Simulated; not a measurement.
**Nb3GaSe2: what a guessed cell relaxes into**

The task: take a trial cell of Nb3GaSe2 to zero force and stress.

Method: DFT PBE, scalar-relativistic, plane waves, PAW.

1 further run of the same task is left out (set aside as unsound or not needed).

### 1 The structure to begin with

It takes space group P4/mmm (No. 123, tetragonal). The conventional cell has a = 4.559 Å, b = 4.559 Å, c = 6.834 Å, α = 90.00°, β = 90.00°, γ = 90.00°. Nb (site symmetry mmm) has 2 Nb at 2.28 Å and 2 Se at 2.28 Å in its first shell of neighbours. Nb (site symmetry 4/mmm) is surrounded by 4 Nb at 2.28 Å. Around Ga (site symmetry 4/mmm) lie 4 Se at 3.22 Å and 2 Nb at 3.42 Å. Around Se (site symmetry 4/mmm) lie 4 Nb at 2.28 Å. Around Se (site symmetry 4/mmm) lie 4 Ga at 3.22 Å.

Structure file:

```cif
data_structure
_symmetry_space_group_name_H-M 'P4/mmm'
_symmetry_Int_Tables_number 123
_cell_length_a 4.5588
_cell_length_b 4.5588
_cell_length_c 6.8342
_cell_angle_alpha 90.000
_cell_angle_beta 90.000
_cell_angle_gamma 90.000
_cell_volume 142.03
loop_
_atom_site_label
_atom_site_type_symbol
_atom_site_symmetry_multiplicity
_atom_site_Wyckoff_symbol
_atom_site_fract_x
_atom_site_fract_y
_atom_site_fract_z
_atom_site_occupancy
Nb1 Nb 2 f 0.00000 0.50000 0.00000 1
Nb2 Nb 1 c 0.50000 0.50000 0.00000 1
Ga1 Ga 1 d 0.50000 0.50000 0.50000 1
Se1 Se 1 a 0.00000 0.00000 0.00000 1
Se2 Se 1 b 0.00000 0.00000 0.50000 1
```

The cell is invented: random cell by space group and Wyckoff sites (P4/mmm, No. 123). Lengths come from tabulated atomic sizes and are only a guess.

### 2 The guess as it stands, on a coarse mesh

input.yaml reads:

```yaml
crystal:
  lattice:
    - [4.55878514, 0.0, 0.0]
    - [0.0, 4.55878514, 0.0]
    - [0.0, 0.0, 6.83417989]
  atoms:
    - { symbol: Nb, position: [0.0, 0.5, 0.0] }
    - { symbol: Nb, position: [0.5, 0.0, 0.0] }
    - { symbol: Nb, position: [0.5, 0.5, 0.0] }
    - { symbol: Ga, position: [0.5, 0.5, 0.5] }
    - { symbol: Se, position: [0.0, 0.0, 0.0] }
    - { symbol: Se, position: [0.0, 0.0, 0.5] }
basis:
  ecutwfc: 420
kpoints:
  mp_grid: { grid: [4, 4, 4] }
hamiltonian:
  xc: pbe
scf:
  occupations: { method: gaussian, width: 0.1 }
  lower_state_search: "off"
output:
  forces: true
  stress: true
  eigenvalues: true
```

Started as:

```
dft run input.yaml --threads 1 --pin off --max-ram 2560MiB --backend cpu --events-out ev --progress --plain --runs-dir out
```

The log of the run, shortened:

```text
Warning: RAYON_NUM_THREADS=1 ignored (pool sized by the plan → 1); use --threads N
[...]
Pseudopotentials: kind: paw
Pseudopotential: Nb, paw, valence charge 13, recommended cutoff 420 eV (normal), Nb.paw
Pseudopotential: Ga, paw, valence charge 13, recommended cutoff 420 eV (normal), Ga.paw
Pseudopotential: Se, paw, valence charge 16, recommended cutoff 420 eV (normal), Se.paw
Functional definition: PBE
[...]
Crystal: 6 atoms, lattice volume = 142.031 Å³
Basis set: ecut = 420 eV, 2807 PW (Γ), exchange–correlation on 64×64×96 points (8 copies of the dense FFT grid, shifted against one another)
Bands: 51, of which v1, the nominal top of the filled ones, is band 42 counted from 1 (41 counted from 0)
[...]
SCF converged after 9 iterations
Free energy (F): -28368.381168 eV
[...]
E sigma→0 (E₀):  -28368.358790 eV
Entropy (-TS):   -0.044756 eV (-7.459 meV/atom)
Fermi energy:    10.188446 eV
[...]
--- Forces (eV/Å), atoms counted from 1 ---
  atom   1  Nb     0.00000000     0.00000000     0.00000000
  atom   2  Nb     0.00000000     0.00000000     0.00000000
  atom   3  Nb     0.00000000     0.00000000     0.00000000
  atom   4  Ga     0.00000000     0.00000000     0.00000000
  atom   5  Se    -0.00000000     0.00000000     0.00000000
  atom   6  Se     0.00000000     0.00000000     0.00000000
[...]
--- Stress (GPa, compression-positive) ---
       40.546876       0.000000       0.000000
        0.000000      40.546876       0.000000
        0.000000       0.000000      -5.288094
  P = ⅓ Tr σ = 25.2686 GPa (252.686 kbar)
--- Band table (eV; the first three rows and the last of 18) ---
[...]
```

It took 19 s on 1 thread of AMD EPYC (Zen 3), shared host; peak memory 0.47 GiB.

Read-out: pressure 25.3 GPa, largest force 0.00 eV/Å, gap on this mesh none (metal). A cheap, loose relaxation comes first.

[end of part 1 of 3]
